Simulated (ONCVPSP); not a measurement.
**Ni: generating and testing an ONCV potential**

Aim: build the potential from the settings below, then test how well it stands in for the atom: other configurations, scattering, ghost states and the plane-wave cutoff that it needs.

Method: ONCVPSP 4.0.1.1 (patched build), PBE, scalar-relativistic.

## (1) Starting point

The settings as typed:

```
element                 : nickel (Ni, Z = 28)
type                    : optimised norm-conserving Vanderbilt (ONCV)
frozen core             : [Ne]
valence charge          : 18
reference configuration : 3s2 3p6 3d8 4s1.5 4p0.5
partial waves           : 3s+4s: rc 1.00 bohr, ncon 4, nbas 7, qcut 15.4 1/bohr, 2 projectors; 3p+4p: rc 1.55 bohr, ncon 3, nbas 6, qcut 10.6 1/bohr, 2 projectors; 3d: rc 1.05 bohr, ncon 4, nbas 9, qcut 14.8 1/bohr, 1 projector; f scattering state at 0.13 Ha: rc 1.00 bohr, ncon 4, nbas 7, qcut 11.8 1/bohr, local
local potential         : the f channel
core correction         : Teter function, fcfact 2.75, rcfact 1.2
```

An earlier all-electron run gives the scale for the radii.

All-electron outer shells of the reference configuration (PBE, scalar-relativistic, ld1.x):

```tsv
shell	level (eV)	outermost node (bohr)	outermost maximum (bohr)
2s	-982.83	0.07	0.21
2p	-845.68	–	0.16
3s	-112.11	0.30	0.64
3p	-72.44	0.27	0.65
3d	-9.90	–	0.63
4s	-6.31	0.92	2.21
4p	-1.71	1.00	3.10
```

## (2) The generation run

File Ni.dat:

```
# ATOM AND REFERENCE CONFIGURATION
# atsym  z   nc   nv     iexc    psfile
  Ni 28.00    3    5        4      upf
#
#   n    l    f
    1    0    2.00
    2    0    2.00
    2    1    6.00
    3    0    2.00
    3    1    6.00
    3    2    8.00
    4    0    1.50
    4    1    0.50
#
# PSEUDOPOTENTIAL AND OPTIMIZATION
# lmax
    3
#
#   l,   rc,      ep,       ncon, nbas, qcut
    0    1.00    0.00    4    7   15.40
    1    1.55    0.00    3    6   10.60
    2    1.05    0.00    4    9   14.80
    3    1.00    0.13    4    7   11.80
#
# LOCAL POTENTIAL
# lloc, lpopt,  rc(5),   dvloc0
    3    5    1.00    0.00
#
# VANDERBILT-KLEINMAN-BYLANDER PROJECTORs
# l, nproj, debl
    0    2    2.00
    1    2    1.70
    2    1    1.20
    3    0    1.50
#
# MODEL CORE CHARGE
# icmod, fcfact, rcfact
    3    2.75    1.20
#
# LOG DERIVATIVE ANALYSIS
# epsh1, epsh2, depsh
   -6.00    5.00    0.04
#
# OUTPUT GRID
# rlmax, drl
    6.00    0.01
#
# TEST CONFIGURATIONS
# ncnf
    4
# nvcnf
#   n    l    f
    5
    3    0    2.00
    3    1    6.00
    3    2    8.00
    4    0    2.00
    4    1    0.00
#
    5
    3    0    2.00
    3    1    6.00
    3    2    8.00
    4    0    1.00
    4    1    0.00
#
    5
    3    0    2.00
    3    1    6.00
    3    2    8.00
    4    0    0.00
    4    1    0.00
#
    5
    3    0    2.00
    3    1    6.00
    3    2    7.00
    4    0    0.00
    4    1    0.00
#
```

Run with:

```bash
$ oncvpsp.x < Ni.dat > Ni.out
```

Output in Ni.out (without the consistency checks and plot data):

```text
ONCVPSP  (Optimized Norm-Conservinng Vanderbilt PSeudopotential)
scalar-relativistic version 4.0.1.1, modified

#   n    l    f        energy (Ha)
    1    0    2.00    -3.0183161E+02
    2    0    2.00    -3.6118240E+01
    2    1    6.00    -3.1078234E+01
    3    0    2.00    -4.1198017E+00
    3    1    6.00    -2.6620252E+00
    3    2    8.00    -3.6373934E-01
    4    0    1.50    -2.3192487E-01
    4    1    0.50    -6.2857252E-02

Reference configufation results
  iterations    34
  all-electron total energy (Ha)   -1.52045438D+03

Begin loop to  construct optimized pseudo wave functions
and semi-local pseudopoentials for all angular momenta

Calculating optimized projector #   1

 for l=   0

    Fraction of norm inside rc  0.837857
    Optimizing pswf for qcut=  15.38 a_B^-1,  ecut= 118.30 Ha
    Residual kinetic energy error=  1.21D-07 Ha

    Energy error per electron        Cutoff
         Ha          eV             Ha
         0.01000     0.27211       56.11
         0.00100     0.02721       71.95
         0.00010     0.00272       85.51
         0.00001     0.00027       97.09

Calculating optimized projector #   2

 for l=   0

    Fraction of norm inside rc  0.028336
    Optimizing pswf for qcut=  15.38 a_B^-1,  ecut= 118.30 Ha
    Residual kinetic energy error=  6.65D-09 Ha

    Energy error per electron        Cutoff
         Ha          eV             Ha
         0.01000     0.27211       37.82
         0.00100     0.02721       57.34
         0.00010     0.00272       73.52
         0.00001     0.00027       87.17

Calculating optimized projector #   1

 for l=   1

    Fraction of norm inside rc  0.975716
    Optimizing pswf for qcut=  10.59 a_B^-1,  ecut=  56.05 Ha
    Residual kinetic energy error=  6.46D-08 Ha

    Energy error per electron        Cutoff
         Ha          eV             Ha
         0.01000     0.27211       27.04
         0.00100     0.02721       33.48
         0.00010     0.00272       38.68
         0.00001     0.00027       43.05

Calculating optimized projector #   2

 for l=   1

    Fraction of norm inside rc  0.026629
    Optimizing pswf for qcut=  10.59 a_B^-1,  ecut=  56.05 Ha
    Residual kinetic energy error=  8.92D-10 Ha

    Energy error per electron        Cutoff
         Ha          eV             Ha
         0.01000     0.27211       16.81
         0.00100     0.02721       25.74
         0.00010     0.00272       33.30
         0.00001     0.00027       39.63

Calculating optimized projector #   1

 for l=   2

    Fraction of norm inside rc  0.637729
    Optimizing pswf for qcut=  14.78 a_B^-1,  ecut= 109.27 Ha
    Residual kinetic energy error=  4.05D-06 Ha

    Energy error per electron        Cutoff
         Ha          eV             Ha
         0.01000     0.27211       72.19
         0.00100     0.02721       85.82
         0.00010     0.00272       96.08
         0.00001     0.00027      104.75

   Wellstate for l =  3  n =  4
     eigenvalue =   0.1300
     asymptotic potential =   0.6300
     half-point radius = 19.7409

Calculating optimized projector #   1

 for l=   3

    Fraction of norm inside rc  0.000001
    Optimizing pswf for qcut=  11.79 a_B^-1,  ecut=  69.47 Ha
    Residual kinetic energy error=  4.40D-10 Ha

    Energy error per electron        Cutoff
         Ha          eV             Ha
         0.01000     0.27211        0.26
         0.00100     0.02721        0.49
         0.00010     0.00272        1.22
         0.00001     0.00027        3.50

Construct Vanderbilt / Kleinmman-Bylander projectors

B matrix Hermiticity error, ll=   0
   1   2    4.4796E-04

  Orthonormal projector coefficients  3.0733E+01  3.1599E+00

B matrix Hermiticity error, ll=   1
   1   2    1.5536E-04

  Orthonormal projector coefficients  6.6645E+00 -2.5247E+00

Model core correction analysis
  based on d2Exc/dn_idn_j

d2excae - all-electron derivatives

   -4.362764D-02   -4.044815D-02   -2.941760D-02   -1.994039D-03
   -7.002573D-04
   -4.044835D-02   -3.880892D-02   -2.904019D-02   -2.381108D-03
   -7.870174D-04
   -2.941800D-02   -2.904042D-02   -2.676587D-02   -6.859810D-03
   -2.651928D-03
   -1.993832D-03   -2.380710D-03   -6.858360D-03   -3.302242D-02
   -2.461450D-02
   -7.002429D-04   -7.869459D-04   -2.650587D-03   -2.461155D-02
   -3.052910D-02

d2excps - pseudofunction derivatives with no core correction

   -4.373683D-02   -4.090714D-02   -3.295126D-02   -2.073910D-03
   -7.493881D-04
   -4.090726D-02   -3.899428D-02   -3.172794D-02   -2.407493D-03
   -7.976358D-04
   -3.295155D-02   -3.172812D-02   -2.851106D-02   -7.050200D-03
   -2.721785D-03
   -2.073701D-03   -2.407089D-03   -7.048754D-03   -3.302064D-02
   -2.461538D-02
   -7.493724D-04   -7.975630D-04   -2.720446D-03   -2.461243D-02
   -3.052922D-02

rms 2nd derivative error    1.312026E-03

rmatch, rhocmatch    0.3735   60.6367

Teter function model core charge with specified parameters

d2excps - pseudofunction derivatives with core correction

   -4.286837D-02   -4.003005D-02   -3.238002D-02   -2.011948D-03
   -7.218918D-04
   -4.003019D-02   -3.808163D-02   -3.118457D-02   -2.343701D-03
   -7.684379D-04
   -3.238032D-02   -3.118473D-02   -2.812564D-02   -7.010863D-03
   -2.705287D-03
   -2.011739D-03   -2.343297D-03   -7.009418D-03   -3.301630D-02
   -2.461340D-02
   -7.218761D-04   -7.683643D-04   -2.703948D-03   -2.461045D-02
   -3.052829D-02

rms 2nd derivative error    1.097422E-03

Pseudoatom total energy -168.058687

Diagnostic tests using Vanderbilt-Kleinman-Bylander pseudopotentials
  1 or more projectors used as specified by nproj input data

   l    rcore       rmatch      e in        delta e   norm test  slope test

   0   1.0021223   1.0325489  -4.1198017  -0.0000134   1.0002110   1.0002262
   0   1.0021223   1.0325489  -0.2319249   0.0000107   1.0001039   1.0000881

   1   1.5508626   1.5979501  -2.6620252  -0.0000078   1.0002145   1.0002021
   1   1.5508626   1.5979501  -0.0628573   0.0000019   1.0000303   1.0000285

   2   1.0512465   1.0831647  -0.3637393  -0.0000025   1.0000010   1.0000106

   3   1.0021223   1.0325489   0.1300000   0.0000752   1.0000028   1.0000028

 Testing for bound ghosts
   n   l    E NL Schr. Eq   E Basis Diag.   E Cutoff

   1   0       -4.119815       -4.119742    188.16
   2   0       -0.231914        0.194974    188.16

   2   1       -2.662033       -2.660461     65.21
   3   1       -0.062855        0.070414     65.21

   3   2       -0.363742       -0.348900    311.50

 Testing for highly-localized positive-energy ghosts
       l    <radius>/rc     E Basis Diag.   E Cutoff

       0        0.995554       30.667730    188.16  WARNING - GHOST(+)

Test configuration 0

   n   l     f        eae           eps        diff
   1   0  2.0000 -301.83161292
   2   0  2.0000  -36.11824002
   2   1  6.0000  -31.07823422
   3   0  2.0000   -4.11980165   -4.11981502   -1.34D-05
   3   1  6.0000   -2.66202516   -2.66203298   -7.82D-06
   3   2  8.0000   -0.36373934   -0.36374180   -2.46D-06
   4   0  1.5000   -0.23192487   -0.23191414    1.07D-05
   4   1  0.5000   -0.06285725   -0.06285534    1.91D-06

    Total energies and differences
      AE_ref= -1.52045438D+03  AE_tst= -1.52045438D+03  dif=  0.00D+00
      PS_ref= -1.68058687D+02  PS_tst= -1.68058687D+02  dif=  3.13D-13
      PSP excitation error= -3.13D-13

Test configuration 1

   n   l     f        eae           eps        diff
   1   0  2.0000 -301.79302479
   2   0  2.0000  -36.08165790
   2   1  6.0000  -31.04152425
   3   0  2.0000   -4.08135507   -4.08141876   -6.37D-05
   3   1  6.0000   -2.62346029   -2.62345030    9.99D-06
   3   2  8.0000   -0.32611809   -0.32610099    1.71D-05
   4   0  2.0000   -0.20737762   -0.20737315    4.47D-06

    Total energies and differences
      AE_ref= -1.52045438D+03  AE_tst= -1.52053716D+03  dif= -8.28D-02
      PS_ref= -1.68058687D+02  PS_tst= -1.68141481D+02  dif= -8.28D-02
      PSP excitation error=  5.53D-06

Test configuration 2

   n   l     f        eae           eps        diff
   1   0  2.0000 -302.12970706
   2   0  2.0000  -36.41105929
   2   1  6.0000  -31.37153017
   3   0  2.0000   -4.41610021   -4.41596906    1.31D-04
   3   1  6.0000   -2.95872329   -2.95871233    1.10D-05
   3   2  8.0000   -0.65871516   -0.65875674   -4.16D-05
   4   0  1.0000   -0.48450941   -0.48447506    3.43D-05

    Total energies and differences
      AE_ref= -1.52045438D+03  AE_tst= -1.52019455D+03  dif=  2.60D-01
      PS_ref= -1.68058687D+02  PS_tst= -1.67798845D+02  dif=  2.60D-01
      PSP excitation error= -1.88D-05

Test configuration 3

   n   l     f        eae           eps        diff
   1   0  2.0000 -302.52322818
   2   0  2.0000  -36.79354193
   2   1  6.0000  -31.75492161
   3   0  2.0000   -4.80484065   -4.80448994    3.51D-04
   3   1  6.0000   -3.34774717   -3.34775777   -1.06D-05
   3   2  8.0000   -1.04241554   -1.04257792   -1.62D-04

    Total energies and differences
      AE_ref= -1.52045438D+03  AE_tst= -1.51955692D+03  dif=  8.97D-01
      PS_ref= -1.68058687D+02  PS_tst= -1.67161213D+02  dif=  8.97D-01
      PSP excitation error= -2.00D-05

Test configuration 4

psatom: WARNING lschvkbb convergence error n,l,iter=   3   1   3
ea(ii),et,emin,emax -6.285534E-02 -6.914087E-02 -6.914087E-02 -6.914087E-02
run_config: WARNING for fully non-local PS atom, stg. 1
 WARNING no output for configuration 5
```

Wall time 5.3 s (1 thread of Neoverse-N1, shared host).

All-electron and pseudo partial waves u(r) = r·R(r), from the program's wave files:

```
r (bohr)    3s AE   3s PS
   0.078  -0.0970  0.0563
   0.155  -0.6823  0.1596
   0.232  -0.4762  0.3345
   0.310   0.0748  0.5726
   0.388   0.6144  0.8309
   0.465   0.9986  1.0552
   0.542   1.2163  1.2099
   0.620   1.2964  1.2789
   0.698   1.2769  1.2656
   0.775   1.1975  1.1930
   0.852   1.0861  1.0849
   0.930   0.9601  0.9598
   1.008   0.8334  0.8333
   1.085   0.7152  0.7150
   1.162   0.6074  0.6073
   1.240   0.5106  0.5105
   1.318   0.4263  0.4262
   1.395   0.3548  0.3547
   1.472   0.2941  0.2940
   1.550   0.2422  0.2422
   1.628   0.1989  0.1989
   1.705   0.1633  0.1633
   1.782   0.1338  0.1338
   1.860   0.1092  0.1091
   1.938   0.0889  0.0889
   2.015   0.0725  0.0724
```

Densities times 4π (e/bohr³); a dash where the program caps the true core:

```
r (bohr)  pseudo valence  true core  model core
   0.078           3.197          –       151.4
   0.232           27.33          –       69.81
   0.388           62.48       47.8       12.59
   0.542           64.52      3.412      0.5417
   0.698           42.19     0.2223    0.001411
   0.852           22.68    0.01478   0.0003218
   1.008           11.41  0.0009631    0.000137
   1.162           5.816  6.644e-05   8.686e-06
   1.318           3.088   4.52e-06    1.06e-06
   1.472           1.773  3.364e-07           0
   1.628           1.087          0           0
   1.782          0.7177          0           0
   1.938          0.4989          0           0
```

## (3) The configuration tests of the same run

1 test gave no usable energy difference (3s2 3p6 3d7 4s0 4p0).

Excitation and ionisation energies from 3s2 3p6 3d8 4s1.5 4p0.5, with the error of the potential.

| valence configuration | charge | ΔE all-electron (eV) | error AE − PS (meV) |
| --- | --- | --- | --- |
| 3s2 3p6 3d8 4s2 4p0 | 0 | -2.253 | +0.2 |
| 3s2 3p6 3d8 4s1 4p0 | +1 | 7.070 | -0.5 |
| 3s2 3p6 3d8 4s0 4p0 | +2 | 24.421 | -0.5 |

## (4) Logarithmic derivatives

Taken from the files of the generation run. The phase is arctan(r·R′/R) of the radial function R, unwrapped, with energies in Ha. A pole is an energy at which the radial function vanishes at the test radius. The pseudo phase is shifted by a multiple of π to meet the all-electron one at the reference energy. Levels narrower than the energy grid can be missing from the poles. The last column is the largest difference on the grid between −0.5 and +0.5 Ha.

| channel | radius (bohr) | reference (Ha) | poles AE | poles PS | window around the reference with phases within 0.05 rad (Ha) | largest difference near zero (rad) |
| --- | --- | --- | --- | --- | --- | --- |
| s | 1.01 | -0.23 | -1.80 | -1.80 | the whole range | 0.000 |
| p | 1.57 | -0.06 | -2.45 | -2.45 | the whole range | 0.000 |
| d | 1.06 | -0.36 | 1.54 | 1.58 | below 4.4 | 0.002 |
| f | 1.01 | 0.13 | none | none | the whole range | 0.000 |

Phases (rad) along the scan:

```
E (Ha)    d AE    d PS    s AE    s PS
 -5.96   1.173   1.175  -0.170  -0.170
 -5.40   1.139   1.141  -0.649  -0.649
 -4.84   1.097   1.099  -0.989  -0.989
 -4.28   1.040   1.043  -1.199  -1.199
 -3.72   0.962   0.966  -1.335  -1.335
 -3.16   0.847   0.851  -1.428  -1.428
 -2.60   0.663   0.668  -1.496  -1.496
 -2.04   0.348   0.355  -1.550  -1.550
 -1.48  -0.155  -0.150  -1.595  -1.595
 -0.92  -0.701  -0.700  -1.635  -1.635
 -0.36  -1.074  -1.074  -1.671  -1.671
  0.20  -1.296  -1.295  -1.705  -1.705
  0.76  -1.437  -1.435  -1.739  -1.739
  1.32  -1.537  -1.533  -1.774  -1.774
  1.88  -1.617  -1.610  -1.812  -1.812
  2.44  -1.687  -1.675  -1.853  -1.853
  3.00  -1.754  -1.737  -1.902  -1.902
  3.56  -1.825  -1.799  -1.959  -1.959
  4.12  -1.907  -1.868  -2.031  -2.031
  4.68  -2.011  -1.948  -2.123  -2.123
```

## (5) Convergence and ghost test

Read off the output, the cutoffs (Ha) at which the residual kinetic energy of the hardest occupied pseudo-wave falls to 1 and 0.1 mHa per electron: 86 Ha and 96 Ha.

The program's own ghost test: no bound ghost flagged; GHOST(+) flagged for s at 834.5 eV.

Cutoff (Ha) at which the first wave of each channel reaches a given error (Ha per electron):

```
  error     s     p      d    f
1.0e-02  56.1  27.0   72.2  0.3
3.2e-03  64.3  30.3   79.0  0.4
1.0e-03  71.9  33.5   85.8  0.5
3.2e-04  79.0  36.2   91.1  0.8
1.0e-04  85.5  38.7   96.1  1.2
3.2e-05  91.6  41.2  100.7  2.0
1.0e-05  97.1  43.1  104.8  3.5
```

## (6) Outcome

| quantity | value |
| --- | --- |
| cutoffs for 1 and 0.1 mHa per electron, occupied waves | 86 Ha and 96 Ha |
| bound ghosts | none found |
| GHOST(+) flags | s at 835 eV |
| largest test error (AE − PS) | -0.5 meV, for 3s2 3p6 3d8 4s0 4p0 (1 test unsolved) |
| largest phase difference near zero energy, channels read | 0.002 rad |
| rms error of d²Exc/dn², without and with the model core | 1.31 and 1.10 mHa |

**Reading.** By total energies transferability is very good where solved: the largest error is 0.5 meV on 24.4 eV, for 3s2 3p6 3d8 4s0 4p0. Of the tests 1 gave no usable energy difference, which is a warning in itself. It counts as very hard, with 86 Ha needed at the looser tolerance. At the looser tolerance the 3d wave is the slowest; 3s needs 72 Ha. It is free of bound ghosts as far as tested. Near zero energy the phases of the channels with partial waves agree within 0.002 rad. The program also flags highly localised states, GHOST(+) (s).
